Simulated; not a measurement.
What each level of theory costs: C12H8S, SMILES c1ccc2c(c1)sc1ccccc12, on Neoverse N1 cores, threads left to the program

The runs below are of the program on an Arm Neoverse N1 node (56 of its 64 cores, memory capped at 64 GiB); an Intel Xeon 6975P-C node (Granite Rapids, 96 cores, 192 hardware threads, 360 GiB); a node with eight NVIDIA H100 80GB cards and 96 AMD EPYC 7R13 cores; a node with four NVIDIA GB300 Max-Q cards and 144 Grace (Neoverse V2) cores; a node with four NVIDIA GB200 cards and 144 Grace (Neoverse V2) cores, one at a time and with no other job on the machine; times are wall-clock times from launch to exit. Times and memory are rounded to two significant figures, and ratios are formed from the unrounded values. A row is a single run, so small differences between rows aren't established. System services beside the runs took up to 4 cores (rounded up). Runs with a thread on every core shared the cores with them. Precision is the program's default, which can work at lower precision in parts of a run. Card memory is the largest of readings taken every 0.4 s, so short peaks can be missed, and it isn't given for runs under about 3 s. It shows what a run took, which needn't be the least that it can run in: the program holds more work at once where threads and free memory allow. The program fits or factors the two-electron integrals of a Gaussian basis by default. It has two schemes, and a run can build a set of factors by either or by both: the log gives each set's size, with a bound on the integrals' error for one scheme and none for the other.

The first rung is HF.

Commands are shown without the flags for output files and display.

| Quantity | Value |
| --- | --- |
| atoms | 21 |
| electrons | 96 |
| basis | cc-pvtz |
| basis functions | 506 |
| integral factors (in one run; the count can differ a little by machine) | 3443 (no error bound) |

Input:

```yaml
crystal:
  periodic: [false, false, false]
  atoms:
    - { symbol: C, position_ang: [3.5200, -0.1500, 0.1100] }
    - { symbol: C, position_ang: [2.9900, 1.1200, -0.0700] }
    - { symbol: C, position_ang: [1.6100, 1.3100, -0.1300] }
    # ... 17 more atoms, left out here ...
    - { symbol: H, position_ang: [-1.3500, 2.2300, -0.3200] }
basis:
  gaussian: { orbitals: cc-pvtz }
hamiltonian: { xc: hf }
```

Command for every rung:

```bash
taskset -c 8-63 dft run input.yaml --backend cpu --max-ram 64GiB
```

Lines that stand in the other rungs' inputs in place of, or beside, those above:

```yaml
# PBE
hamiltonian: { xc: pbe }
# r2SCAN
hamiltonian: { xc: r2scan }
# PBE0
hamiltonian: { xc: pbe0 }
# wB97M-V
hamiltonian: { xc: { name: wB97M-V } }
# MP2
correlation: { method: mp2 }
# (no hamiltonian line)
# RPA on PBE0
hamiltonian: { xc: pbe0 }
correlation: { method: rpa }
```

```
      level  wall time  against HF  stage clocks  of them the mean-field stage  outside them                                       integral factors  SCF iterations  threads  host memory (GiB)                    remarks
        PBE      2.8 s        0.93         2.6 s                                      0.15 s                                  2716 (no error bound)              22       56                1.7                           
         HF      3.0 s         1.0         2.9 s                                      0.11 s                                  3443 (no error bound)              13       56                2.5                           
       PBE0      4.0 s         1.3         3.8 s                                      0.15 s                                  2840 (no error bound)              20       56                2.8                           
        MP2      8.6 s         2.9         8.5 s                         7.6 s        0.12 s                           2955 (error up to 9.8e-4 eV)              21       56                3.2  restricted state unstable
    wB97M-V      9.2 s         3.1         9.0 s                                      0.21 s  2723 (no error bound) and 669 (error up to 7.9e-6 eV)              19       56                3.7                           
RPA on PBE0       10 s         3.5          10 s                         7.4 s        0.16 s                           2955 (error up to 9.8e-4 eV)              25       56                3.5
```

The stage clocks are the program's own, summed: the mean-field stage and the correlated steps. The mean-field stage is one clock over all work up to the reference state: integrals, SCF, tests for a lower state where a run makes them, the wait for a card to open. The correlated steps include the solver's set-up. Outside lie the rest of start-up and exit.

SCF iterations count the mean-field evaluations that the program logged over all starts and steps, those after a first convergence included. Functionals ending in -V hold the non-local VV10 term, a sum over pairs of grid points whose cost follows the grid and not the basis. Correlated methods freeze the cores.

«restricted state unstable»: the stability test found that unrestricted orbitals would lower the mean field; the run kept the restricted one. A row without this remark may not have been tested. «workers unbound»: the program didn't bind its workers to cores in this run.

The logs of these runs don't tell the arithmetic, which the program chooses by machine, so the machines needn't compute or store alike.

The correlated rungs have a mean-field stage of their own, with their own integral factors and tests, which can cost more than the first rung's, so the added time isn't the cost of correlation alone.

The same inputs on other machines (Xeon 6975P-C cores, threads left to the program: dft run input.yaml --backend cpu; 1 × H100: dft run input.yaml --backend cuda --devices 1; 1 × GB300: dft run input.yaml --backend cuda --devices 1; 1 × GB200: dft run input.yaml --backend cuda --devices 1). Wall time, with the stage clocks in brackets, then large parts of it, card memory and remarks (warnings on the input's settings that the first machine's log also gives are left out). A blank cell is a run that wasn't made, didn't finish or can't be compared:

| level | Xeon 6975P-C cores | 1 × H100 | 1 × GB300 | 1 × GB200 |
| --- | --- | --- | --- | --- |
| HF | 1.7 s (1.6 s; workers unbound) | 2.4 s (1.2 s) | 3.2 s (2.4 s; 3.4 GiB) | 2.0 s (1.4 s) |
| MP2 | 4.3 s (4.2 s; mean-field stage 4.0 s; restricted state unstable; workers unbound) | 3.0 s (1.9 s; mean-field stage 1.9 s; 5.7 GiB; restricted state unstable) | 5.3 s (4.5 s; mean-field stage 4.3 s; 6.4 GiB; restricted state unstable) | 3.0 s (2.4 s; mean-field stage 2.3 s; 6.1 GiB; restricted state unstable) |
| PBE | 1.2 s (1.2 s; workers unbound) | 2.6 s (1.5 s) | 4.1 s (3.3 s; 4.3 GiB) | 2.9 s (2.2 s) |
| PBE0 | 1.9 s (1.8 s; workers unbound) | 2.5 s (1.4 s) | 4.6 s (3.8 s; 4.3 GiB) | 2.7 s (2.1 s) |
| RPA on PBE0 | 4.5 s (4.4 s; mean-field stage 3.5 s; workers unbound) | 4.2 s (2.9 s; mean-field stage 2.5 s; 7.8 GiB) |  | 4.0 s (3.3 s; mean-field stage 3.1 s; 6.6 GiB) |
| r2SCAN | 1.8 s (1.7 s; workers unbound) | 2.9 s (1.8 s) | 6.7 s (6.1 s; 4.3 GiB) | 3.2 s (2.5 s; 6.7 GiB) |
| wB97M-V | 3.6 s (3.5 s; workers unbound) | 3.6 s (2.3 s; 8.0 GiB) | 10 s (9.8 s; 5.7 GiB) | 3.8 s (3.2 s; 8.4 GiB) |

On some of these machines the first rung is short, so ratios to it would be rough, and on cards its stage clocks hold the wait for the card to open.

Q: How long does r2SCAN take on Neoverse N1 cores, threads left to the program?

A: 4.9 s, 1.7 times the first rung, in 24 SCF iterations against 13; peak host memory 2.0 GiB. Its integral factors: 2716 (no error bound); in the first rung: 3443 (no error bound).
